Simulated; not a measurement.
**CAM-B3LYP/cc-pVDZ run of AlCNClOF (SMILES O=C=[N][Al]([F])[Cl])**

What is the vertical singlet–triplet gap of AlCNClOF at CAM-B3LYP/cc-pVDZ? 

The calculation is run with an electronic-structure code.

140 further runs of the same task are left out: 2 that didn't finish, 138 set aside as unsound or not needed. Runs told in other sessions of the task aren't counted.

## 1. Starting point

AlCNClOF: 6 atoms, total charge 0, spin state singlet. SMILES: `O=C=[N][Al]([F])[Cl]`. The shape is that of a PBE0-D4/def2-TZVP optimisation. This is one conformer, not always the lowest.

Bond lengths: O1–C2 1.162 Å, C2–N3 1.197 Å, N3–Al4 1.741 Å, Al4–F5 1.632 Å, Al4–Cl6 2.064 Å. Angles: O1–C2–N3 179.5°, C2–N3–Al4 174.7°, N3–Al4–F5 119.2°, N3–Al4–Cl6 121.4°, F5–Al4–Cl6 119.4°.

## 2. A single-point energy at CAM-B3LYP/cc-pVDZ

Contents of run.yaml:

```yaml
crystal:
  periodic: [false, false, false]
  atoms:
    - {symbol: O, position_ang: [-1.726000, -0.301300, 2.353900]}
    - {symbol: C, position_ang: [-1.034500, -0.244700, 1.421600]}
    - {symbol: N, position_ang: [-0.321400, -0.196300, 0.461800]}
    - {symbol: Al, position_ang: [0.694800, 0.033100, -0.933400]}
    - {symbol: F, position_ang: [1.379200, -1.268200, -1.642400]}
    - {symbol: Cl, position_ang: [1.050000, 1.913400, -1.707800]}
basis:
  gaussian:
    orbitals: cc-pVDZ
magnetization:
  spin_polarized: false
hamiltonian:
  xc: {name: CAM-B3LYP}
accuracy: high
output:
  orbitals: {seedname: orbitals}
```

Run with:

```
dft run run.yaml --threads 1 --pin off --max-ram 3480MiB --events-out events.jsonl --progress --plain --runs-dir runs
```

Output:

```text
Warning: RAYON_NUM_THREADS=1 ignored (pool sized by the plan → 1); use --threads N
Functional definition: CAM-B3LYP
  name "CAM-B3LYP"
  parameter alpha = 0.19
  parameter beta = 0.46
  parameter omega = 0.33/bohr
  parameter ac = 0.81
  exchange = (1 - alpha - beta)*b88_x + beta*b88_x_sr(omega) + alpha*exact_x + beta*exact_x_lr(omega)
  correlation = (1 - ac)*vwn5_c + ac*lyp_c
1929 factors; integrals over basis functions are off by at most 3.1e-9 eV
414 factors; integrals over basis functions are off by at most 1.8e-9 eV
mean field evaluation 1: about -26407.5522 eV, gradient 5.9e1 eV
mean field evaluation 2: about -26405.2097 eV, gradient 7.3e1 eV
mean field evaluation 4: about -26413.7553 eV, gradient 2.2e0 eV
mean field evaluation 8: about -26413.9164 eV, gradient 4.1e-1 eV
mean field evaluation 16: about -26413.9168 eV, gradient 1.4e-4 eV
mean field -26413.91675913 eV, -970.6935369023 hartree, gradient 5.0e-8 eV, S^2 0.000000; 0 other end points of the search recorded, 0 dependent functions left out
reference -26413.91677789 eV, -970.6935375917 hartree; 30, 30 occupied and 62, 62 virtual orbitals, 1929 factors
Total energy: -26413.91677789 eV, -970.6935375917 hartree
```

Run time: 8.7 s. Hardware: 1 thread of Arm Neoverse V2, shared host; peak memory 0.37 GiB.

## 3. The triplet, same level

Contents of run.yaml:

```yaml
basis:
  gaussian:
    orbitals: cc-pVDZ
crystal:
  periodic: [false, false, false]
  atoms:
    - {symbol: O, position_ang: [-1.726000, -0.301300, 2.353900]}
    - {symbol: C, position_ang: [-1.034500, -0.244700, 1.421600]}
    - {symbol: "N", position_ang: [-0.321400, -0.196300, 0.461800]}
    - {symbol: Al, position_ang: [0.694800, 0.033100, -0.933400]}
    - {symbol: F, position_ang: [1.379200, -1.268200, -1.642400]}
    - {symbol: Cl, position_ang: [1.050000, 1.913400, -1.707800]}
hamiltonian:
  xc: {name: CAM-B3LYP}
magnetization:
  spin_polarized: true
  initial_magnetization: 2
output:
  orbitals: {seedname: orbitals}
accuracy: high
```

Run with:

```
dft run run.yaml --threads 1 --pin off --max-ram 3480MiB --events-out events.jsonl --progress --plain --runs-dir runs
```

Output, cut to the lines that bear on the results:

```text
Warning: RAYON_NUM_THREADS=1 ignored (pool sized by the plan → 1); use --threads N
Functional definition: CAM-B3LYP
  name "CAM-B3LYP"
[...]
1929 factors; integrals over basis functions are off by at most 3.1e-9 eV
414 factors; integrals over basis functions are off by at most 1.8e-9 eV
[...]
mean field -26407.54492994 eV, -970.4593764983 hartree, gradient 2.1e-8 eV, S^2 2.006783; 12 other end points of the search recorded, 0 dependent functions left out
reference -26407.54494853 eV, -970.4593771816 hartree; 31, 29 occupied and 61, 63 virtual orbitals, 1929 factors
Total energy: -26407.54494853 eV, -970.4593771816 hartree
```

Wall time 2 min (1 thread of Arm Neoverse V2, shared host); peak memory 0.6 GiB.

## 4. Summary of results

Level: CAM-B3LYP/cc-pVDZ.

| quantity | value |
| --- | --- |
| singlet: total energy | -970.69354 Eh |
| singlet: HOMO energy | -10.29 eV |
| singlet: LUMO energy | -0.01 eV |
| singlet: HOMO–LUMO gap | 10.28 eV |
| triplet: total energy | -970.45938 Eh |
| triplet: HOMO energy (highest over α and β) | -4.30 eV |
| triplet: ⟨S²⟩ | 2.007 |
| vertical energy of the triplet above the singlet | 6.372 eV |

**Reading.** At this shape the triplet lies 6.37 eV (147 kcal/mol) above the singlet.
